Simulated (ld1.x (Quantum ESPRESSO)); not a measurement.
# Bi: generating and testing a TM potential

Aim: build the potential from the settings below, then test how well it stands in for the atom: other configurations, scattering, ghost states and the plane-wave cutoff that it needs.

Method: ld1.x (Quantum ESPRESSO) 7.5, LDA (PW92), scalar-relativistic.

## Step 1: Starting point

Typed settings, in words:

* element: bismuth (Bi, Z = 83)
* type: norm-conserving Troullier–Martins (Kleinman–Bylander form)
* frozen core: [Xe] 4f14 5d10
* valence charge: 5
* reference configuration: 6s2 6p2 (charge +1)
* partial waves: 6s (bound): rc 1.40 bohr; 6d channel at -0.05 Ry: rc 2.55 bohr; 6p (bound): rc 2.40 bohr
* local potential: the p channel
* core correction: not asked for

## Step 2: Generating the potential

Input file Bi.in:

```
 &input
   title='Bi', zed=83., rel=1, dft='PW', iswitch=3,
   config='[Xe] 4f14 5d10 6s2 6p2 6d-2',
   nld=3, rlderiv=2.75, eminld=-4.0, emaxld=5.0, deld=0.02
 /
 &inputp
   pseudotype=2, tm=.true., lloc=1,
   nlcc=.false.,
   file_pseudopw='Bi.UPF', file_wfcaegen='ae.wfc', file_wfcncgen='nc.wfc', file_beta='beta', file_chi='chi'
 /
3
6S  1  0   2.00   0.00  1.40  1.40  0.0
6D  3  2  -2.00  -0.05  2.55  2.55  0.0
6P  2  1   2.00   0.00  2.40  2.40  0.0
 &test
   configts(1)='6s2 6p2'
 /
```

Started as:

```console
ld1.x < Bi.in > Bi.out
```

The output, Bi.out (without the banner and most projector matrices):

```text
     Program LD1 v.7.5
     --------------------------- All-electron run ----------------------------

     Bi
     scalar relativistic calculation

     atomic number is 83.00
     dft =PW   lsd =0 sic =0 latt =0  beta=0.20 tr2=1.0E-14
     Exchange-correlation= PW
                           (   1   4   0   0   0   0   0)
     mesh =1283 r(mesh) = 100.09897 a.u. xmin = -7.00 dx = 0.01250
     1 Ry =  13.60569312 eV, c = 137.03599908

     n l     nl                  e(Ry)          e(Ha)          e(eV)
     1 0     1S 1( 2.00)     -6660.9099     -3330.4549    -90626.2957
     2 0     2S 1( 2.00)     -1197.3674      -598.6837    -16291.0131
     2 1     2P 1( 6.00)     -1024.5166      -512.2583    -13939.2581
     3 0     3S 1( 2.00)      -289.4617      -144.7308     -3938.3268
     3 1     3P 1( 6.00)      -240.0982      -120.0491     -3266.7026
     4 0     4S 1( 2.00)       -66.8468       -33.4234      -909.4972
     4 1     4P 1( 6.00)       -50.6727       -25.3363      -689.4372
     3 2     3D 1(10.00)      -190.5005       -95.2502     -2591.8910
     5 0     5S 1( 2.00)       -12.2174        -6.1087      -166.2265
     5 1     5P 1( 6.00)        -7.6552        -3.8276      -104.1549
     4 2     4D 1(10.00)       -32.2003       -16.1002      -438.1079
     4 3     4F 1(14.00)       -11.8449        -5.9224      -161.1577
     5 2     5D 1(10.00)        -2.5976        -1.2988       -35.3419
     6 0     6S 1( 2.00)        -1.6501        -0.8251       -22.4512
     6 1     6P 1( 2.00)        -0.8609        -0.4304       -11.7126

     final scf error:  1.7E-15 reached in  21 iterations

     Etot =  -43038.018809 Ry,  -21519.009404 Ha, -585562.076536 eV

     Ekin =   48824.161849 Ry,   24412.080925 Ha,  664286.563107 eV
     Encl = -107570.280778 Ry,  -53785.140389 Ha,-1463568.229416 eV
     Eh   =   16473.911898 Ry,    8236.955949 Ha,  224138.989820 eV
     Exc  =    -765.811778 Ry,    -382.905889 Ha,  -10419.400048 eV

     normalization and overlap integrals

     s(1S/1S) =  1.000000  <r> =   0.0158  <r2> =    0.0003  r(max) =   0.0096
     s(2S/2S) =  1.000000  <r> =   0.0665  <r2> =    0.0052  r(max) =   0.0561
     s(2P/2P) =  1.000000  <r> =   0.0606  <r2> =    0.0045  r(max) =   0.0471
     s(3S/3S) =  1.000000  <r> =   0.1717  <r2> =    0.0337  r(max) =   0.1582
     s(3P/3P) =  1.000000  <r> =   0.1738  <r2> =    0.0350  r(max) =   0.1582
     s(4S/4S) =  1.000000  <r> =   0.3773  <r2> =    0.1606  r(max) =   0.3565
     s(4P/4P) =  1.000000  <r> =   0.4029  <r2> =    0.1844  r(max) =   0.3748
     s(3D/3D) =  1.000000  <r> =   0.1575  <r2> =    0.0290  r(max) =   0.1295
     s(5S/5S) =  1.000000  <r> =   0.8299  <r2> =    0.7716  r(max) =   0.7739
     s(5P/5P) =  1.000000  <r> =   0.9474  <r2> =    1.0120  r(max) =   0.8553
     s(4D/4D) =  1.000000  <r> =   0.4227  <r2> =    0.2062  r(max) =   0.3795
     s(4F/4F) =  1.000000  <r> =   0.4411  <r2> =    0.2322  r(max) =   0.3434
     s(5D/5D) =  1.000000  <r> =   1.2326  <r2> =    1.7579  r(max) =   1.0316
     s(6S/6S) =  1.000000  <r> =   2.1178  <r2> =    5.0513  r(max) =   1.8564
     s(6P/6P) =  1.000000  <r> =   2.7844  <r2> =    8.8064  r(max) =   2.3541

     ------------------------ End of All-electron run ------------------------

     --------------------- Generating NC pseudopotential ---------------------

      Generating local pot.: lloc=1, matching radius rcloc =   2.4000

      Wfc   6S  rcut= 1.393  Using Troullier-Martins method

      Wfc   6D  rcut= 2.537  Using Troullier-Martins method

     ------------------- End of pseudopotential generation -------------------

     [... the all-electron block is printed once more ...]


     Computing logarithmic derivative in   2.75228
     Computing logarithmic derivative in   2.75228
     Computing the partial wave expansion
     R is outside the sphere for l=    0 j= 0.00
       no projector for channel:   1
     R is outside the sphere for l=    2 j= 0.00

     ---------------------- Testing the pseudopotential ----------------------

     Bi
     scalar relativistic calculation

     atomic number is 83.00   valence charge is  5.00
     dft =PW   lsd =0 sic =0 latt =0  beta=0.20 tr2=1.0E-14
     mesh =1283 r(mesh) = 100.09897 xmin = -7.00 dx = 0.01250

     n l     nl             e AE (Ry)        e PS (Ry)    De AE-PS (Ry)
     1 0     6S   1( 2.00)       -1.65013       -1.65011       -0.00002
     2 1     6P   1( 2.00)       -0.86086       -0.86086        0.00000

     eps = 7.9E-15  iter =  8

     Etot =  -43038.018809 Ry,  -21519.009404 Ha, -585562.076536 eV
     Etotps =   -10.307751 Ry,      -5.153876 Ha,    -140.244098 eV

     Ekin =       3.818768 Ry,       1.909384 Ha,      51.956987 eV
     Encl =     -16.114809 Ry,      -8.057404 Ha,    -219.253146 eV
     Ehrt =       5.884362 Ry,       2.942181 Ha,      80.060827 eV
     Ecxc =      -1.973790 Ry,      -0.986895 Ha,     -26.854776 eV
     Epseu=      -1.922283 Ry,      -0.961141 Ha,     -26.153991 eV

     ---------------------- End of pseudopotential test ----------------------
```

Wall time 1.6 s (1 thread of Neoverse-V2, shared host). This counts the later configuration tests of the new file too.

All-electron and pseudo partial waves u(r) = r·R(r), from the program's wave files:

```tsv
r (bohr)	6p AE	6p PS
0.128	-0.1408	0.0025
0.255	0.1510	0.0101
0.382	0.1468	0.0229
0.510	-0.0907	0.0417
0.638	-0.2715	0.0669
0.765	-0.3184	0.0990
0.893	-0.2579	0.1392
1.020	-0.1369	0.1872
1.148	0.0090	0.2436
1.275	0.1536	0.3064
1.402	0.2850	0.3738
1.530	0.3980	0.4430
1.658	0.4899	0.5090
1.785	0.5606	0.5670
1.912	0.6127	0.6142
2.040	0.6487	0.6489
2.168	0.6705	0.6705
2.295	0.6803	0.6803
2.422	0.6804	0.6804
2.550	0.6725	0.6725
2.678	0.6584	0.6584
2.805	0.6394	0.6394
2.932	0.6167	0.6167
3.060	0.5912	0.5912
3.188	0.5637	0.5637
3.315	0.5353	0.5353
```

(Part 1 of 2 ends here.)
